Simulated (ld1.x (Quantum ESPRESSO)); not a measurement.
**A PAW potential for platinum, from input to tests**

Task: generate the file, and judge it by its errors in other configurations, its logarithmic derivatives, its ghosts and its cutoff.

The numbers are computed with ld1.x (Quantum ESPRESSO) 7.5 (PBE, scalar-relativistic, spin-unpolarised reference atom).

**1. The atom and the settings**

The settings as typed:

| Item | Value |
| --- | --- |
| element | platinum (Pt, Z = 78) |
| type | PAW |
| frozen core | [Xe] 4f14 |
| valence charge | 10 |
| reference configuration | 5d9 6s1 6p0 |
| partial waves | 6s (bound): rcut 1.95, rcutus 2.45 bohr; 6s channel at 3.05 Ry: rcut 1.95, rcutus 2.45 bohr; 6p (bound, empty): rcut 2.45, rcutus 2.75 bohr; 6p channel at 1.7 Ry: rcut 2.45, rcutus 2.75 bohr; 5d (bound): rcut 1.45, rcutus 1.85 bohr; 5d channel at 1.8 Ry: rcut 1.45, rcutus 1.85 bohr |
| local potential | all-electron potential smoothed inside 1.90 bohr (lloc = -1) |
| core correction | Bessel-smoothed model core, default radius (core density twice the valence density) |
| augmentation charge | BG, radius 1.35 bohr |

The outer shells as boxes (Hund's rule for the drawing; the calculation is spin-unpolarised):

```
[Xe] core
4f [↑↓][↑↓][↑↓][↑↓][↑↓][↑↓][↑↓]
5d [↑↓][↑↓][↑↓][↑↓][↑ ]
6s [↑ ]
6p [  ][  ][  ]
```

**2. Generation**

File Pt.in:

```
 &input
   title='Pt', zed=78., rel=1, dft='PBE', iswitch=3,
   config='[Xe] 4f14 5d9 6s1 6p0',
   nld=3, rlderiv=3.00, eminld=-2.0, emaxld=5.0, deld=0.02
 /
 &inputp
   pseudotype=3, lpaw=.true., tm=.true., lloc=-1, rcloc=1.90,
   nlcc=.true., new_core_ps=.true.,
   which_augfun='BG', rmatch_augfun=1.35,
   file_pseudopw='Pt.UPF', file_wfcaegen='ae.wfc', file_wfcncgen='nc.wfc', file_beta='beta', file_chi='chi', file_wfcusgen='us.wfc'
 /
6
6S  1  0   1.00   0.00  1.95  2.45  0.0
6S  1  0   0.00   3.05  1.95  2.45  0.0
6P  2  1   0.00   0.00  2.45  2.75  0.0
6P  2  1   0.00   1.70  2.45  2.75  0.0
5D  3  2   9.00   0.00  1.45  1.85  0.0
5D  3  2   0.00   1.80  1.45  1.85  0.0
 &test
   configts(1)='5d9 6s1 6p0'
 /
```

Run with:

```console
$ ld1.x < Pt.in > Pt.out
```

The output, Pt.out (without the banner and most projector matrices):

```text
     Program LD1 v.7.5
     --------------------------- All-electron run ----------------------------

     Pt
     scalar relativistic calculation

     atomic number is 78.00
     dft =PBE   lsd =0 sic =0 latt =0  beta=0.20 tr2=1.0E-14
     Exchange-correlation= PBE
                           (   1   4   3   4   0   0   0)
     mesh =1277 r(mesh) =  98.81913 a.u. xmin = -7.00 dx = 0.01250
     1 Ry =  13.60569312 eV, c = 137.03599908

     n l     nl                  e(Ry)          e(Ha)          e(eV)
     1 0     1S 1( 2.00)     -5765.1789     -2882.5894    -78439.2542
     2 0     2S 1( 2.00)     -1012.7710      -506.3855    -13779.4512
     2 1     2P 1( 6.00)      -877.5779      -438.7889    -11940.0552
     3 0     3S 1( 2.00)      -237.8928      -118.9464     -3236.6959
     3 1     3P 1( 6.00)      -198.5305       -99.2653     -2701.1453
     4 0     4S 1( 2.00)       -51.1201       -25.5601      -695.5248
     4 1     4P 1( 6.00)       -38.2145       -19.1072      -519.9347
     3 2     3D 1(10.00)      -155.8883       -77.9441     -2120.9682
     5 0     5S 1( 2.00)        -7.4835        -3.7418      -101.8186
     5 1     5P 1( 6.00)        -4.1173        -2.0586       -56.0182
     4 2     4D 1(10.00)       -22.5518       -11.2759      -306.8335
     4 3     4F 1(14.00)        -5.1506        -2.5753       -70.0775
     5 2     5D 1( 9.00)        -0.4514        -0.2257        -6.1410
     6 0     6S 1( 1.00)        -0.4159        -0.2080        -5.6590
     6 1     6P 1( 0.00)        -0.0618        -0.0309        -0.8404

     final scf error:  8.4E-15 reached in  33 iterations

     Etot =  -36827.040744 Ry,  -18413.520372 Ha, -501057.414987 eV

     Ekin =   41083.472486 Ry,   20541.736243 Ha,  558969.119073 eV
     Encl =  -91527.342179 Ry,  -45763.671089 Ha,-1245292.930048 eV
     Eh   =   14325.193858 Ry,    7162.596929 Ha,  194904.191556 eV
     Exc  =    -708.364909 Ry,    -354.182454 Ha,   -9637.795568 eV

     normalization and overlap integrals

     s(1S/1S) =  1.000000  <r> =   0.0171  <r2> =    0.0004  r(max) =   0.0106
     s(2S/2S) =  1.000000  <r> =   0.0723  <r2> =    0.0062  r(max) =   0.0612
     s(2P/2P) =  1.000000  <r> =   0.0652  <r2> =    0.0052  r(max) =   0.0507
     s(3S/3S) =  1.000000  <r> =   0.1871  <r2> =    0.0400  r(max) =   0.1726
     s(3P/3P) =  1.000000  <r> =   0.1882  <r2> =    0.0411  r(max) =   0.1726
     s(4S/4S) =  1.000000  <r> =   0.4150  <r2> =    0.1944  r(max) =   0.3890
     s(4P/4P) =  1.000000  <r> =   0.4419  <r2> =    0.2219  r(max) =   0.4089
     s(3D/3D) =  1.000000  <r> =   0.1704  <r2> =    0.0340  r(max) =   0.1396
     s(5S/5S) =  1.000000  <r> =   0.9525  <r2> =    1.0184  r(max) =   0.8657
     s(5P/5P) =  1.000000  <r> =   1.1047  <r2> =    1.3824  r(max) =   0.9810
     s(4D/4D) =  1.000000  <r> =   0.4682  <r2> =    0.2534  r(max) =   0.4193
     s(4F/4F) =  1.000000  <r> =   0.5162  <r2> =    0.3247  r(max) =   0.3842
     s(5D/5D) =  1.000000  <r> =   1.6991  <r2> =    3.5189  r(max) =   1.2596
     s(6S/6S) =  1.000000  <r> =   2.9330  <r2> =    9.9362  r(max) =   2.3828
     s(6P/6P) =  1.000000  <r> =   5.0579  <r2> =   31.0052  r(max) =   3.6906

     ------------------------ End of All-electron run ------------------------

     --------------------- Generating PAW atomic setup --------------------

      Generating local potential from pseudized AE potential:
      Matching radius rcloc =   1.9000

      Local pseudo, rcloc= 1.903 Estimated cut-off energy=     7.03 Ry

      Computing core charge for nlcc:

       r > 1.10 : true rho core
      Core charge pseudized with two Bessel functions
      Integrated core pseudo-charge :  18.70
      Wfc-us  6S rcutus= 2.443  Estimated cut-off energy=     7.51 Ry
      Wfc-us  6S rcutus= 2.443  Estimated cut-off energy=    14.78 Ry
      Wfc-us  6P rcutus= 2.768  Estimated cut-off energy=     9.34 Ry
      Wfc-us  6P rcutus= 2.768  Estimated cut-off energy=    12.59 Ry
      Wfc-us  5D rcutus= 1.856  Estimated cut-off energy=    33.56 Ry
      Wfc-us  5D rcutus= 1.856  Estimated cut-off energy=    51.82 Ry

     Required augmentation: BG   radius:    1.350000
     Message from routine us2paw:
     WARNING: using Bloechl style augmentation functions is not a good idea, as analytical overlap are not implemented in pwscf: use BESSEL or GAUSS instead.
     Message from routine us2paw:
     WARNING: using Bloechl style augmentation functions is not a good idea, as analytical overlap are not implemented in pwscf: use BESSEL or GAUSS instead.
     Message from routine us2paw:
     WARNING: using Bloechl style augmentation functions is not a good idea, as analytical overlap are not implemented in pwscf: use BESSEL or GAUSS instead.
     Message from routine us2paw:
     WARNING: using Bloechl style augmentation functions is not a good idea, as analytical overlap are not implemented in pwscf: use BESSEL or GAUSS instead.
     [... 1 repeated line left out ...]
     WARNING: using Bloechl style augmentation functions is not a good idea, as analytical overlap are not implemented in pwscf: use BESSEL or GAUSS instead.
     [... 1 repeated line left out ...]
     WARNING: using Bloechl style augmentation functions is not a good idea, as analytical overlap are not implemented in pwscf: use BESSEL or GAUSS instead.
     [... 1 repeated line left out ...]
     WARNING: using Bloechl style augmentation functions is not a good idea, as analytical overlap are not implemented in pwscf: use BESSEL or GAUSS instead.
     [... 1 repeated line left out ...]
     WARNING: using Bloechl style augmentation functions is not a good idea, as analytical overlap are not implemented in pwscf: use BESSEL or GAUSS instead.
     [... 1 repeated line left out ...]
     WARNING: using Bloechl style augmentation functions is not a good idea, as analytical overlap are not implemented in pwscf: use BESSEL or GAUSS instead.
     [... 1 repeated line left out ...]
     WARNING: using Bloechl style augmentation functions is not a good idea, as analytical overlap are not implemented in pwscf: use BESSEL or GAUSS instead.
     [... 1 repeated line left out ...]
     WARNING: using Bloechl style augmentation functions is not a good idea, as analytical overlap are not implemented in pwscf: use BESSEL or GAUSS instead.
     [... 1 repeated line left out ...]
     WARNING: using Bloechl style augmentation functions is not a good idea, as analytical overlap are not implemented in pwscf: use BESSEL or GAUSS instead.
     [... 1 repeated line left out ...]
     WARNING: using Bloechl style augmentation functions is not a good idea, as analytical overlap are not implemented in pwscf: use BESSEL or GAUSS instead.
     [... 1 repeated line left out ...]
     WARNING: using Bloechl style augmentation functions is not a good idea, as analytical overlap are not implemented in pwscf: use BESSEL or GAUSS instead.
     [... 1 repeated line left out ...]
     WARNING: using Bloechl style augmentation functions is not a good idea, as analytical overlap are not implemented in pwscf: use BESSEL or GAUSS instead.
     [... 1 repeated line left out ...]
     WARNING: using Bloechl style augmentation functions is not a good idea, as analytical overlap are not implemented in pwscf: use BESSEL or GAUSS instead.
     [... 1 repeated line left out ...]
     WARNING: using Bloechl style augmentation functions is not a good idea, as analytical overlap are not implemented in pwscf: use BESSEL or GAUSS instead.
     [... 1 repeated line left out ...]
     WARNING: using Bloechl style augmentation functions is not a good idea, as analytical overlap are not implemented in pwscf: use BESSEL or GAUSS instead.
     [... 1 repeated line left out ...]
     WARNING: using Bloechl style augmentation functions is not a good idea, as analytical overlap are not implemented in pwscf: use BESSEL or GAUSS instead.
     [... 1 repeated line left out ...]
     WARNING: using Bloechl style augmentation functions is not a good idea, as analytical overlap are not implemented in pwscf: use BESSEL or GAUSS instead.
     [... 1 repeated line left out ...]
     WARNING: using Bloechl style augmentation functions is not a good idea, as analytical overlap are not implemented in pwscf: use BESSEL or GAUSS instead.
     [... 1 repeated line left out ...]
     WARNING: using Bloechl style augmentation functions is not a good idea, as analytical overlap are not implemented in pwscf: use BESSEL or GAUSS instead.
     [... 1 repeated line left out ...]
     WARNING: using Bloechl style augmentation functions is not a good idea, as analytical overlap are not implemented in pwscf: use BESSEL or GAUSS instead.
     [... 1 repeated line left out ...]
     WARNING: using Bloechl style augmentation functions is not a good idea, as analytical overlap are not implemented in pwscf: use BESSEL or GAUSS instead.
     [... 1 repeated line left out ...]
     WARNING: using Bloechl style augmentation functions is not a good idea, as analytical overlap are not implemented in pwscf: use BESSEL or GAUSS instead.
     [... 1 repeated line left out ...]
     WARNING: using Bloechl style augmentation functions is not a good idea, as analytical overlap are not implemented in pwscf: use BESSEL or GAUSS instead.
     Gaussians generated with zeta:    16.977452

     Estimated PAW energy = -746.852807 Ryd

     The PAW screened D coefficients
     1.22674     1.34720     0.00000     0.00000     0.00000     0.00000
     1.34720     1.62480     0.00000     0.00000     0.00000     0.00000
     0.00000     0.00000     0.14143     0.29264     0.00000     0.00000
     0.00000     0.00000     0.29264     0.62062     0.00000     0.00000
     0.00000     0.00000     0.00000     0.00000    -0.62908    -0.44061
     0.00000     0.00000     0.00000     0.00000    -0.44061    -0.46079

     The PAW descreened D coefficients (US)
    -0.41819    -0.34759     0.00000     0.00000     0.00000     0.00000
    -0.34759    -0.05704     0.00000     0.00000     0.00000     0.00000
     0.00000     0.00000    -0.02562    -0.12999     0.00000     0.00000
     0.00000     0.00000    -0.12999    -0.38771     0.00000     0.00000
     0.00000     0.00000     0.00000     0.00000     0.58439     0.10300
     0.00000     0.00000     0.00000     0.00000     0.10300    -0.41310

     ------------------- End of pseudopotential generation -------------------

     [... the all-electron block is printed once more ...]


     Computing logarithmic derivative in   3.00285
     Computing logarithmic derivative in   3.00285
     Computing the partial wave expansion
     R is outside the sphere for l=    0 j= 0.00
     R is outside the sphere for l=    0 j= 0.00
     R is outside the sphere for l=    1 j= 0.00
     R is outside the sphere for l=    1 j= 0.00
     R is outside the sphere for l=    2 j= 0.00
     R is outside the sphere for l=    2 j= 0.00

     ---------------------- Testing the pseudopotential ----------------------

     Pt
     scalar relativistic calculation

     atomic number is 78.00   valence charge is 10.00
     dft = SLA  PW   PBX  PBC   lsd =0 sic =0 latt =0  beta=0.20 tr2=1.0E-14
     mesh =1277 r(mesh) =  98.81913 xmin = -7.00 dx = 0.01250

     n l     nl             e AE (Ry)        e PS (Ry)    De AE-PS (Ry)
     3 2     5D   1( 9.00)       -0.45135       -0.45136        0.00000
     1 0     6S   1( 1.00)       -0.41593       -0.41593        0.00000
     2 1     6P   1( 0.00)       -0.06177       -0.06177       -0.00000

     eps = 1.0E-16  iter =  4

     Etot =  -36827.040744 Ry,  -18413.520372 Ha, -501057.414987 eV
     Etotps =  -746.852827 Ry,    -373.426413 Ha,  -10161.450369 eV

     Ekin =     132.154873 Ry,      66.077437 Ha,    1798.058649 eV
     Encl =    -221.222353 Ry,    -110.611177 Ha,   -3009.883453 eV
     Ehrt =      50.579553 Ry,      25.289776 Ha,     688.169872 eV
     Ecxc =    -708.364899 Ry,    -354.182450 Ha,   -9637.795437 eV
     (Ecc =     -41.293619 Ry,     -20.646809 Ha,    -561.828306 eV)

     ---------------------- End of pseudopotential test ----------------------
```

It took 2.2 s on 1 thread, shared host. This counts the later configuration tests of the new file too.

Partial waves on a coarse radial grid (AE all-electron, PS pseudo):

| r (bohr) | 6p AE | 6p PS |
| --- | --- | --- |
| 0.138 | -0.0700 | 0.0017 |
| 0.275 | 0.0724 | 0.0068 |
| 0.413 | 0.0798 | 0.0153 |
| 0.550 | -0.0309 | 0.0270 |
| 0.688 | -0.1271 | 0.0419 |
| 0.825 | -0.1675 | 0.0596 |
| 0.963 | -0.1585 | 0.0801 |
| 1.100 | -0.1172 | 0.1029 |
| 1.238 | -0.0584 | 0.1280 |
| 1.375 | 0.0063 | 0.1547 |
| 1.513 | 0.0712 | 0.1828 |
| 1.650 | 0.1318 | 0.2116 |
| 1.788 | 0.1873 | 0.2410 |
| 1.925 | 0.2362 | 0.2701 |
| 2.062 | 0.2789 | 0.2985 |
| 2.200 | 0.3159 | 0.3260 |
| 2.338 | 0.3475 | 0.3517 |
| 2.475 | 0.3738 | 0.3752 |
| 2.613 | 0.3959 | 0.3961 |
| 2.750 | 0.4138 | 0.4138 |
| 2.888 | 0.4282 | 0.4282 |
| 3.025 | 0.4395 | 0.4395 |
| 3.162 | 0.4479 | 0.4479 |
| 3.300 | 0.4541 | 0.4541 |
| 3.438 | 0.4580 | 0.4580 |
| 3.575 | 0.4601 | 0.4601 |

(Part 1 of 2 ends here.)
